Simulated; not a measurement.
# Rb2Sn: one candidate structure

Where does Rb2Sn go from the start given, anti-CaCl2 type (Pnnm, No. 58)?

Computed with an electronic-structure code (DFT PBE, scalar-relativistic, plane waves, PAW, unless a step's input says otherwise).

1 further run of the same task is left out (it didn't finish).

### 1 Starting point

It takes space group Pnnm (No. 58, orthorhombic). Conventional cell: a = 6.892 Å, b = 7.102 Å, c = 4.639 Å, α = 90.00°, β = 90.00°, γ = 90.00°. Rb (site symmetry m) has 3 Sn at 2.99 to 3.05 Å as nearest neighbours. Sn (site symmetry 2/m) is surrounded by 6 Rb at 2.99 to 3.05 Å.

Structure file:

```
CELL_PARAMETERS angstrom
6.89200 0.00000 0.00000
0.00000 7.10186 0.00000
0.00000 0.00000 4.63885
ATOMIC_POSITIONS crystal
Rb 0.22500 0.82500 0.50000
Rb 0.72500 0.67500 0.00000
Rb 0.77500 0.17500 0.50000
Rb 0.27500 0.32500 0.00000
Sn 0.50000 0.50000 0.50000
Sn 0.00000 0.00000 0.00000
```

### 2 Quick check of gap, pressure and forces

The input, input.yaml:

```yaml
crystal:
  lattice:
    - [6.8920049156, 0.0, 0.0]
    - [0.0, 7.1018576294, 0.0]
    - [0.0, 0.0, 4.6388494624]
  atoms:
    - { symbol: Rb, position: [0.225, 0.825, 0.5] }
    - { symbol: Rb, position: [0.725, 0.675, 0.0] }
    - { symbol: Rb, position: [0.775, 0.175, 0.5] }
    - { symbol: Rb, position: [0.275, 0.325, 0.0] }
    - { symbol: Sn, position: [0.5, 0.5, 0.5] }
    - { symbol: Sn, position: [0.0, 0.0, 0.0] }
basis:
  ecutwfc: 420
kpoints:
  mp_grid: { grid: [4, 4, 4] }
hamiltonian:
  xc: pbe
scf:
  occupations: { method: gaussian, width: 0.1 }
  lower_state_search: "off"
output:
  forces: true
  stress: true
  eigenvalues: true
```

Launch:

```console
$ dft run input.yaml --threads 1 --pin off --max-ram 2560MiB --backend cpu --events-out ev --progress --plain --runs-dir out
```

What it wrote, cut to the lines that bear on the results:

```text
[...]
SCF converged after 8 iterations
Free energy (F): -25112.025488 eV
[...]
E sigma→0 (E₀):  -25112.002518 eV
Entropy (-TS):   -0.045941 eV (-7.657 meV/atom)
Fermi energy:    6.793259 eV
[...]
--- Forces (eV/Å), atoms counted from 1 ---
  atom   1  Rb     0.41731746     0.05575611    -0.00000000
  atom   2  Rb     0.41731746    -0.05575611    -0.00000000
  atom   3  Rb    -0.41731746    -0.05575611     0.00000000
  atom   4  Rb    -0.41731746     0.05575611     0.00000000
  atom   5  Sn     0.00000000     0.00000000     0.00000000
  atom   6  Sn     0.00000000     0.00000000    -0.00000000
[...]
--- Stress (GPa, compression-positive) ---
       12.317676       0.000000       0.000000
        0.000000      12.702110       0.000000
        0.000000       0.000000      14.424056
  P = ⅓ Tr σ = 13.1479 GPa (131.479 kbar)
--- Band table (eV; the first three rows and the last of 27) ---
[...]
```

It took 19 s on 1 thread of Intel Xeon Platinum 8259CL at 2.50GHz (Skylake/Cascade Lake), shared host; peak memory 0.57 GiB.

From the probe: pressure 13.1 GPa, largest force 0.42 eV/Å, gap on this mesh none (metal). Stress or forces are large, so a loose relaxation on a coarse mesh comes first.

### 3 A loose first relaxation

input.yaml, as its differences from that of step 2:

```diff
@@ -25 +25,6 @@
   eigenvalues: true
+relax:
+  adjacent_minimum: "off"
+  f_tol: 0.04
+  max_steps: 70
+  cell: { stress_tol: 0.4 }
```

Launch:

```console
$ dft run input.yaml --threads 1 --pin off --max-ram 2560MiB --backend cpu --events-out ev --progress --plain --runs-dir out
```

What it wrote:

```text
Warning: RAYON_NUM_THREADS=1 ignored (pool sized by the plan → 1); use --threads N
Engine: dft, x86_64-unknown-linux-gnu
Pseudopotentials: kind: paw
Pseudopotential: Rb, paw, valence charge 9, recommended cutoff 420 eV (normal), Rb.paw
Pseudopotential: Sn, paw, valence charge 14, recommended cutoff 420 eV (normal), Sn.paw
Functional definition: PBE
  parameter kappa = 0.804
  parameter beta = 0.06672455060314922
  exchange = pbe_x(kappa = kappa, mu = beta*pi^2/3)
  correlation = pbe_c(beta = beta)
Crystal: 6 atoms, lattice volume = 227.053 Å³
Basis set: ecut = 420 eV, 4455 PW (Γ), exchange–correlation on 96×96×64 points (8 copies of the dense FFT grid, shifted against one another)
Bands: 39, of which v1, the nominal top of the filled ones, is band 32 counted from 1 (31 counted from 0)
Symmetry: 8 space group operations
Space group: Pnnm (ITA 58), of the structure as read, at distance tolerance 6.1e-5 Å
k-points: 27 of 64
Non-local potential: Rb, projectors of the file, l = 0: 3, l = 1: 2, l = 2: 2
Non-local potential: Sn, projectors of the file, l = 0: 2, l = 1: 2, l = 2: 2, l = 3: 2
PAW form: soft (Blöchl's): semilocal exchange-correlation on the pseudo side does not see the compensation charge
PAW one-centre angular grid: Rb, 110 points (default); XC on 64 Gauss nodes
PAW one-centre angular grid: Sn, 590 points (default); XC on 64 Gauss nodes
Initial density: superposition of atomic densities (neutral atoms: chi_scale 0, normalization atom), corrected by the library's trained network
Initial wavefunctions: pseudopotential atomic-orbital guess
Functional: x = pbe(κ = 0.804, μ = 0.2195149727645171), c = pbe(β = 0.06672455060314922)
SCF iter   1: F=—  HF=-25112.034704 eV  |F-HF|=—  |Δ(HF+E_count)|=         —  Δρ=2.41e-3  dr2=2.96e-2  ethr=1.77e-3  ⟨swp⟩=9.3  Hψ=5199  notcnv=0
preconditioner: auto → LDOS  [metal: Δε(μ)=0.017 eV  Ē_g=10.619 eV  σ=0.100 eV  W_gap=0.10  n_scr=38 (ndim 8)  ℏωp=14.8 eV  f_vac=0.058  D(μ)=9.06/eV (n_scr^D=68)  β→1.0]
SCF iter   2: F=—  HF=-25112.024470 eV  |F-HF|=—  |Δ(HF+E_count)|=   1.02e-2  Δρ=1.30e-3  dr2=4.50e-3  ethr=4.62e-5  ⟨swp⟩=2.9  Hψ=2073  notcnv=0
SCF iter   3: F=—  HF=-25112.025132 eV  |F-HF|=—  |Δ(HF+E_count)|=   6.62e-4  Δρ=5.56e-4  dr2=1.39e-3  ethr=7.03e-6  ⟨swp⟩=2.9  Hψ=1931  notcnv=0
SCF iter   4: F=—  HF=-25112.025366 eV  |F-HF|=—  |Δ(HF+E_count)|=   2.33e-4  Δρ=3.54e-4  dr2=4.33e-4  ethr=2.17e-6  ⟨swp⟩=2.0  Hψ=1513  notcnv=0
SCF iter   5: F=—  HF=-25112.025294 eV  |F-HF|=—  |Δ(HF+E_count)|=   7.10e-5  Δρ=1.04e-4  dr2=4.24e-5  ethr=6.77e-7  ⟨swp⟩=2.0  Hψ=1486  notcnv=0
SCF iter   6: F=—  HF=-25112.025490 eV  |F-HF|=—  |Δ(HF+E_count)|=   1.96e-4  Δρ=3.74e-5  dr2=5.82e-6  ethr=6.62e-8  ⟨swp⟩=2.8  Hψ=1862  notcnv=0
SCF iter   7: F=—  HF=-25112.025488 eV  |F-HF|=—  |Δ(HF+E_count)|=   1.97e-6  Δρ=1.05e-5  dr2=5.37e-7  ethr=9.09e-9  ⟨swp⟩=2.0  Hψ=1789  notcnv=0
SCF iter   8: F=-25112.025488 eV  HF=-25112.025488 eV  |F-HF|=3.82e-10  |Δ(HF+E_count)|=   4.70e-8  Δρ=2.60e-6  dr2=2.47e-8  ethr=1.56e-10  ⟨swp⟩=11.1  Hψ=5223  notcnv=0
SCF 1 converged in 8 iterations: F = -25112.025488 eV  dr2 = 2.47e-8
relax step   1: F+E_penalty+E_count = -25112.02548825 eV  Δ(F+E_penalty+E_count) = +0.000e0 eV  max|allowed force component| = 4.173e-1 eV/Å  Δτ_max = 0.0000 Å  P = +13.148 GPa  Ω = 227.053 Å³  (8 SCF iters, dr2 threshold 1.00e-7 eV, accepted)
Crystal: 6 atoms, lattice volume = 259.612 Å³
Basis set: ecut = 420 eV, 5061 PW (Γ), exchange–correlation on 96×96×64 points (8 copies of the dense FFT grid, shifted against one another)
Initial density: handed on by an earlier stage of this run
Initial wavefunctions: those handed on with the density
iter 1 solved again at ethr=3.99e-5 eV; its pass at ethr=3.10e-3 eV (dr2=2.55e-2 eV) is discarded
SCF iter   1: F=—  HF=-25114.144640 eV  |F-HF|=—  |Δ(HF+E_count)|=         —  Δρ=2.45e-3  dr2=2.53e-2  ethr=3.99e-5  ⟨swp⟩=1.4  Hψ=6339  notcnv=0
preconditioner: auto → LDOS  [metal: Δε(μ)=0.007 eV  Ē_g=10.534 eV  σ=0.100 eV  W_gap=0.04  n_scr=42 (ndim 8)  ℏωp=13.8 eV  f_vac=0.106  D(μ)=10.50/eV (n_scr^D=76)  β→1.0]
SCF iter   2: F=—  HF=-25114.142057 eV  |F-HF|=—  |Δ(HF+E_count)|=   2.58e-3  Δρ=1.41e-3  dr2=9.22e-3  ethr=3.96e-5  ⟨swp⟩=2.0  Hψ=1815  notcnv=0
SCF iter   3: F=—  HF=-25114.140341 eV  |F-HF|=—  |Δ(HF+E_count)|=   1.72e-3  Δρ=7.04e-4  dr2=2.64e-3  ethr=1.44e-5  ⟨swp⟩=2.0  Hψ=1819  notcnv=0
SCF iter   4: F=—  HF=-25114.140203 eV  |F-HF|=—  |Δ(HF+E_count)|=   1.38e-4  Δρ=4.11e-4  dr2=1.07e-3  ethr=4.13e-6  ⟨swp⟩=2.1  Hψ=1757  notcnv=0
SCF iter   5: F=—  HF=-25114.139998 eV  |F-HF|=—  |Δ(HF+E_count)|=   2.05e-4  Δρ=1.69e-4  dr2=1.21e-4  ethr=1.67e-6  ⟨swp⟩=3.0  Hψ=1939  notcnv=0
SCF iter   6: F=—  HF=-25114.140191 eV  |F-HF|=—  |Δ(HF+E_count)|=   1.92e-4  Δρ=5.91e-5  dr2=1.54e-5  ethr=1.90e-7  ⟨swp⟩=2.1  Hψ=1303  notcnv=0
SCF iter   7: F=—  HF=-25114.140199 eV  |F-HF|=—  |Δ(HF+E_count)|=   8.16e-6  Δρ=1.94e-5  dr2=1.37e-6  ethr=2.40e-8  ⟨swp⟩=2.0  Hψ=1825  notcnv=0
SCF iter   8: F=-25114.140199 eV  HF=-25114.140199 eV  |F-HF|=8.71e-8  |Δ(HF+E_count)|=   2.15e-7  Δρ=4.83e-6  dr2=6.31e-8  ethr=9.37e-10  ⟨swp⟩=7.9  Hψ=4799  notcnv=0
SCF 2 converged in 8 iterations: F = -25114.140199 eV  dr2 = 6.31e-8
relax step   2: F+E_penalty+E_count = -25114.14019912 eV  Δ(F+E_penalty+E_count) = -2.115e0 eV  max|allowed force component| = 2.414e-1 eV/Å  Δτ_max = 0.0336 Å  P = +7.675 GPa  Ω = 259.612 Å³  energy of the carried Pulay correction = -1.241e-3 eV  (8 SCF iters, dr2 threshold 6.00e-7 eV, accepted)
Crystal: 6 atoms, lattice volume = 296.359 Å³
Basis set: ecut = 420 eV, 5789 PW (Γ), exchange–correlation on 96×96×64 points (8 copies of the dense FFT grid, shifted against one another)
iter 1 solved again at ethr=4.58e-5 eV; its pass at ethr=3.10e-3 eV (dr2=2.93e-2 eV) is discarded
SCF iter   1: F=—  HF=-25115.507794 eV  |F-HF|=—  |Δ(HF+E_count)|=         —  Δρ=2.31e-3  dr2=2.87e-2  ethr=4.58e-5  ⟨swp⟩=1.0  Hψ=6297  notcnv=0
preconditioner: auto → LDOS  [metal: Δε(μ)=0.018 eV  Ē_g=10.475 eV  σ=0.100 eV  W_gap=0.10  n_scr=46 (ndim 8)  ℏωp=12.9 eV  f_vac=0.128  D(μ)=11.67/eV (n_scr^D=96)  β→1.0]
SCF iter   2: F=—  HF=-25115.504211 eV  |F-HF|=—  |Δ(HF+E_count)|=   3.58e-3  Δρ=1.38e-3  dr2=8.04e-3  ethr=4.48e-5  ⟨swp⟩=2.0  Hψ=1820  notcnv=0
SCF iter   3: F=—  HF=-25115.502653 eV  |F-HF|=—  |Δ(HF+E_count)|=   1.56e-3  Δρ=4.79e-4  dr2=1.85e-3  ethr=1.26e-5  ⟨swp⟩=2.0  Hψ=1820  notcnv=0
SCF iter   4: F=—  HF=-25115.502601 eV  |F-HF|=—  |Δ(HF+E_count)|=   5.21e-5  Δρ=2.57e-4  dr2=5.86e-4  ethr=2.88e-6  ⟨swp⟩=2.0  Hψ=1810  notcnv=0
SCF iter   5: F=—  HF=-25115.502710 eV  |F-HF|=—  |Δ(HF+E_count)|=   1.10e-4  Δρ=1.32e-4  dr2=8.98e-5  ethr=9.15e-7  ⟨swp⟩=2.0  Hψ=1230  notcnv=0
SCF iter   6: F=—  HF=-25115.502732 eV  |F-HF|=—  |Δ(HF+E_count)|=   2.17e-5  Δρ=5.62e-5  dr2=1.73e-5  ethr=1.40e-7  ⟨swp⟩=3.0  Hψ=1976  notcnv=0
SCF iter   7: F=—  HF=-25115.502737 eV  |F-HF|=—  |Δ(HF+E_count)|=   5.43e-6  Δρ=2.41e-5  dr2=1.94e-6  ethr=2.70e-8  ⟨swp⟩=2.0  Hψ=1826  notcnv=0
SCF iter   8: F=-25115.502737 eV  HF=-25115.502737 eV  |F-HF|=9.99e-8  |Δ(HF+E_count)|=   6.08e-8  Δρ=4.77e-6  dr2=7.29e-8  ethr=9.37e-10  ⟨swp⟩=7.7  Hψ=4609  notcnv=0
SCF 3 converged in 8 iterations: F = -25115.502737 eV  dr2 = 7.29e-8
relax step   3: F+E_penalty+E_count = -25115.50273737 eV  Δ(F+E_penalty+E_count) = -1.363e0 eV  max|allowed force component| = 1.355e-1 eV/Å  Δτ_max = 0.0528 Å  P = +4.116 GPa  Ω = 296.359 Å³  energy of the carried Pulay correction = -2.459e-3 eV  (8 SCF iters, dr2 threshold 6.00e-7 eV, accepted)
[... from here on, the SCF cycles and remarks between the steps are left out ...]
relax step   4: F+E_penalty+E_count = -25116.23233546 eV  Δ(F+E_penalty+E_count) = -7.296e-1 eV  max|allowed force component| = 8.019e-2 eV/Å  Δτ_max = 0.0738 Å  P = +1.926 GPa  Ω = 332.911 Å³  energy of the carried Pulay correction = -3.514e-3 eV  (8 SCF iters, dr2 threshold 6.00e-7 eV, accepted)
relax step   5: F+E_penalty+E_count = -25116.53194354 eV  Δ(F+E_penalty+E_count) = -2.996e-1 eV  max|allowed force component| = 4.312e-2 eV/Å  Δτ_max = 0.1175 Å  P = +0.464 GPa  Ω = 365.538 Å³  energy of the carried Pulay correction = -4.349e-3 eV  (8 SCF iters, dr2 threshold 6.00e-7 eV, accepted)
relax step   6: F+E_penalty+E_count = -25116.56590620 eV  Δ(F+E_penalty+E_count) = -3.396e-2 eV  max|allowed force component| = 2.525e-2 eV/Å  Δτ_max = 0.1211 Å  P = -0.099 GPa  Ω = 376.743 Å³  energy of the carried Pulay correction = -4.616e-3 eV  (8 SCF iters, dr2 threshold 6.00e-7 eV, accepted)
relax step   7: F+E_penalty+E_count = -25116.57043097 eV  Δ(F+E_penalty+E_count) = -4.525e-3 eV  max|allowed force component| = 8.816e-3 eV/Å  Δτ_max = 0.0076 Å  P = -0.065 GPa  Ω = 375.367 Å³  energy of the carried Pulay correction = -4.584e-3 eV  (8 SCF iters, accepted)
relax step   8: F+E_penalty+E_count = -25116.57738857 eV  Δ(F+E_penalty+E_count) = -6.958e-3 eV  max|allowed force component| = 1.626e-2 eV/Å  Δτ_max = 0.0199 Å  P = -0.050 GPa  Ω = 371.356 Å³  energy of the carried Pulay correction = -4.489e-3 eV  (9 SCF iters, accepted)
relax step   9: F+E_penalty+E_count = -25116.67438436 eV  Δ(F+E_penalty+E_count) = -9.700e-2 eV  max|allowed force component| = 1.605e-2 eV/Å  Δτ_max = 0.0000 Å  P = +0.402 GPa  Ω = 371.356 Å³  stress off target by 6.96e-1 GPa  SCF on the basis re-selected at this cell (its energy is not comparable with the rows above)  (8 SCF iters)
relax step  10: F+E_penalty+E_count = -25116.72716040 eV  Δ(F+E_penalty+E_count) = -5.278e-2 eV  max|allowed force component| = 1.262e-2 eV/Å  Δτ_max = 0.0426 Å  P = +0.175 GPa  Ω = 382.433 Å³  energy of the carried Pulay correction = -2.071e-4 eV  (7 SCF iters, dr2 threshold 6.00e-7 eV, accepted)
relax step  11: F+E_penalty+E_count = -25116.76286822 eV  Δ(F+E_penalty+E_count) = -3.571e-2 eV  max|allowed force component| = 5.711e-3 eV/Å  Δτ_max = 0.0228 Å  P = +0.018 GPa  Ω = 387.401 Å³  energy of the carried Pulay correction = -2.964e-4 eV  (9 SCF iters, accepted)
Basis set: ecut = 420 eV, 7611 PW (Γ), exchange–correlation on 128×120×72 points (8 copies of the dense FFT grid, shifted against one another)
iter 1 solved again at ethr=4.73e-7 eV; its pass at ethr=3.10e-3 eV (dr2=3.03e-4 eV) is discarded
SCF iter   1: F=—  HF=-25116.763108 eV  |F-HF|=—  |Δ(HF+E_count)|=         —  Δρ=2.61e-5  dr2=3.51e-7  ethr=4.73e-7  ⟨swp⟩=4.0  Hψ=8075  notcnv=0
eigensolver tolerance schedule: the retry pair's looser diagonalisation over-reported the residual by 860.49 of it (diagonalisation noise at 0.15 of the residual, at the tolerance the schedule requests for it); recorded, not acted on — ethr = c·dr2/N_el stays at c = 1.0e-1
preconditioner: auto → LDOS  [metal: Δε(μ)=0.003 eV  Ē_g=10.398 eV  σ=0.100 eV  W_gap=0.02  n_scr=58 (ndim 8)  ℏωp=11.3 eV  f_vac=0.142  D(μ)=16.19/eV (n_scr^D=138)  β→1.0]
SCF iter   2: F=—  HF=-25116.763182 eV  |F-HF|=—  |Δ(HF+E_count)|=   7.41e-5  Δρ=5.41e-6  dr2=8.52e-8  ethr=5.49e-10  ⟨swp⟩=2.3  Hψ=2120  notcnv=0
SCF iter   3: F=—  HF=-25116.763182 eV  |F-HF|=—  |Δ(HF+E_count)|=   3.48e-8  Δρ=1.77e-6  dr2=9.64e-9  ethr=1.33e-10  ⟨swp⟩=2.1  Hψ=1829  notcnv=0
SCF iter   4: F=-25116.763182 eV  HF=-25116.763182 eV  |F-HF|=1.71e-10  |Δ(HF+E_count)|=   3.43e-9  Δρ=3.46e-7  dr2=3.87e-10  ethr=6.00e-12  ⟨swp⟩=8.9  Hψ=5259  notcnv=0
SCF 12 converged in 4 iterations: F = -25116.763182 eV  dr2 = 3.87e-10
relax step  12: F+E_penalty+E_count = -25116.76318206 eV  Δ(F+E_penalty+E_count) = -3.138e-4 eV  max|allowed force component| = 5.706e-3 eV/Å  Δτ_max = 0.0000 Å  P = +0.018 GPa  Ω = 387.401 Å³  stress off target by 1.92e-1 GPa  SCF on the basis re-selected at this cell (its energy is not comparable with the rows above)  (4 SCF iters)
basis re-selected at this cell: Δ(F+E_penalty+E_count) = -3.138e-4 eV, ΔP = -0.000 GPa vs the last step (what re-selecting the basis moved, of the pressure what is left beyond the Pulay correction that the steps carried, after the strain that the cell walked since its last selection, with what the two solves' SCF thresholds leave and, on support functions, any second-order correction that the steps lacked; it is no measure of the basis error at this ecutwfc). The dense FFT grid was sized anew with the basis: this SCF ran on 64×60×36 points, the steps before it on 60×60×36, so part of this shift can come from that change (see relax.cell in the input reference). This SCF's stress stands 1.92e-1 GPa from its target on what of the cell is left free (relax.cell.stress_tol is 4.00e-1 GPa) and its largest allowed force component is 5.71e-3 eV/Å (relax.f_tol is 4.00e-2 eV/Å): within both
SCF converged after 4 iterations
Free energy (F): -25116.763182 eV
Harris-Foulkes:  -25116.763182 eV  (|F-HF|=1.71e-10)
Internal energy: -25116.682239 eV  (E = F + TS)
E sigma→0 (E₀):  -25116.722711 eV
Entropy (-TS):   -0.080943 eV (-13.490 meV/atom)
Fermi energy:    2.688017 eV
--- Per-component energies (eV) ---
  E_band       = -783.399147
  E_kinetic    = 1137.855781
  E_local      = -5924.644018  (includes V_loc(G=0)·N_el)
  E_nonlocal   = 628.337224
  E_hartree    = 2481.840817
  E_xc         = -1282.764880
  E_vxc        = -733.227947  (∫ρ·V_xc dr)
  E_paw        = -18742.631131  (= ΣΔE_a)
  E_vpaw       = -855.402756  (= ΣTr[D̂ρ^β])
  E_aug_tail   = -0.000004  (compensation charges beyond the density's cutoff)
  E_ewald      = -3414.676027
  E_smearing   = -0.080943  (= −TS)
  E_closure    = -0.000000  (closes the sum)
  Σ components = -25116.763182   (vs F -25116.763182, Δ=0.00e0)
--- Forces (eV/Å), atoms counted from 1 ---
  atom   1  Rb     0.00235004    -0.00570644     0.00000000
  atom   2  Rb     0.00235004     0.00570644    -0.00000000
  atom   3  Rb    -0.00235004     0.00570644    -0.00000000
  atom   4  Rb    -0.00235004    -0.00570644     0.00000000
  atom   5  Sn     0.00000000    -0.00000000     0.00000000
  atom   6  Sn    -0.00000000    -0.00000000    -0.00000000
  max |Σ_I F_I| component: 1.30e-18 eV/Å
--- Stress (GPa, compression-positive) ---
        0.178220       0.000000       0.000000
        0.000000       0.067350       0.000000
        0.000000       0.000000      -0.191986
  P = ⅓ Tr σ = 0.0179 GPa (0.179 kbar)
--- Band table (eV; the first three rows and the last of 27) ---
  k-point 0: bands = ["-25.1397", "-25.1378", "-25.1353", "-25.1349", "-18.2499", "-18.2494", "-18.2406", "-18.2406", "-18.2079", "-18.2078", "-18.1657", "-18.1656", "-18.1601", "-18.1598", "-9.3554", "-9.3279", "-9.2951", "-9.2876", "-9.2772", "-9.2300", "-9.2169", "-9.2131", "-9.2008", "-9.2004", "-9.1822", "-9.1691", "-3.7282", "-3.4456", "1.7036", "1.9604", "2.5981", "2.7295", "2.8902", "3.5564", "3.8307", "3.8426", "5.0321", "5.9908", "6.1031"]
  k-point 1: bands = ["-25.1381", "-25.1364", "-25.1350", "-25.1343", "-18.2488", "-18.2484", "-18.2409", "-18.2409", "-18.2081", "-18.2080", "-18.1656", "-18.1656", "-18.1600", "-18.1598", "-9.3421", "-9.3131", "-9.2997", "-9.2777", "-9.2765", "-9.2520", "-9.2499", "-9.2452", "-9.2408", "-9.2061", "-9.1847", "-9.1784", "-3.5815", "-3.3834", "2.0516", "2.2617", "2.3292", "2.6615", "2.7093", "2.7728", "3.6905", "4.1216", "5.5948", "5.6160", "5.8009"]
  k-point 2: bands = ["-25.1355", "-25.1355", "-25.1344", "-25.1344", "-18.2475", "-18.2475", "-18.2411", "-18.2411", "-18.2082", "-18.2082", "-18.1656", "-18.1656", "-18.1598", "-18.1598", "-9.3177", "-9.3177", "-9.2949", "-9.2949", "-9.2868", "-9.2868", "-9.2831", "-9.2831", "-9.2107", "-9.2107", "-9.1937", "-9.1937", "-3.3694", "-3.3694", "1.8544", "1.8544", "2.6387", "2.6387", "2.7358", "2.7358", "4.6680", "4.6680", "4.9432", "4.9432", "5.0988"]
  k-point 26: bands = ["-25.1354", "-25.1354", "-25.1346", "-25.1346", "-18.2475", "-18.2475", "-18.2412", "-18.2412", "-18.2082", "-18.2082", "-18.1656", "-18.1656", "-18.1598", "-18.1598", "-9.3333", "-9.3333", "-9.3186", "-9.3186", "-9.2751", "-9.2751", "-9.2711", "-9.2711", "-9.1963", "-9.1963", "-9.1915", "-9.1915", "-3.3676", "-3.3676", "1.9042", "1.9042", "2.5063", "2.5063", "2.6747", "2.6747", "4.5389", "4.5389", "5.2846", "5.2846", "5.3623"]
--- Relaxed structure (10 steps of the walk, 10 accepted, 2 SCFs on fresh bases) ---
  F+E_penalty+E_count = -25116.76318206 eV   max|allowed force component| = 5.706e-3 eV/Å   (the final SCF, on the basis selected at the relaxed cell)
  cell:  # Å, volume = 387.4007 Å³
    - [9.221658704328545, -2.8611187083679126e-32, -3.5899968584084074e-33]
    - [-2.948236104946654e-32, 8.549854069199403, 1.0372277797156706e-16]
    - [-2.4163440393013304e-33, 6.775049260916943e-17, 4.913519675738602]
  atoms:
    - { symbol: Rb, position: [0.2699656421457845, 0.8530767050884254, 0.5] }
    - { symbol: Rb, position: [0.7699656421457846, 0.6469232949115747, -2.386096792638124e-18] }
    - { symbol: Rb, position: [0.7300343578542154, 0.14692329491157466, 0.5] }
    - { symbol: Rb, position: [0.23003435785421555, 0.3530767050884255, 2.386096792638124e-18] }
    - { symbol: Sn, position: [0.5, 0.5, 0.5] }
    - { symbol: Sn, position: [3.146260589662149e-19, 4.478161262284886e-19, 5.454565391266019e-35] }
```

Run time: 5.3 min. Hardware: 1 thread of Intel Xeon Platinum 8259CL at 2.50GHz (Skylake/Cascade Lake), shared host; peak memory 0.76 GiB.

The steps of the relaxation:

```csv
step,E - E(step 1) (eV/cell),largest force component (eV/Å),pressure (GPa),volume (Å³)
1,0.0000,0.4173,13.15,227.05
2,-2.1147,0.2414,7.67,259.61
3,-3.4772,0.1355,4.12,296.36
4,-4.2068,0.0802,1.93,332.91
5,-4.5065,0.0431,0.46,365.54
6,-4.5404,0.0252,-0.10,376.74
7,-4.5449,0.0088,-0.06,375.37
8,-4.5519,0.0163,-0.05,371.36
9,-4.6489,0.0161,0.40,371.36
10,-4.7017,0.0126,0.18,382.43
11,-4.7374,0.0057,0.02,387.40
12,-4.7377,0.0057,0.02,387.40
```

Step 1 is the start. Steps 9, 12 each repeat the geometry before them on a plane-wave basis chosen anew, so the energy can jump there without any move.

|  | before | after | change |
| --- | --- | --- | --- |
| a (Å) | 6.892 | 9.222 | +33.8 % |
| b (Å) | 7.102 | 8.550 | +20.4 % |
| c (Å) | 4.639 | 4.914 | +5.9 % |
| volume (Å³/atom) | 37.84 | 64.57 | +70.6 % |
| shortest distance (Å) | 2.987 | 3.690 | +23.5 % |
| space group (0.01 Å) | Pnnm | Pnnm | same |

The run keeps the 8 symmetry operations of the start, so it could not have lowered the symmetry.

[end of part 1 of 3]
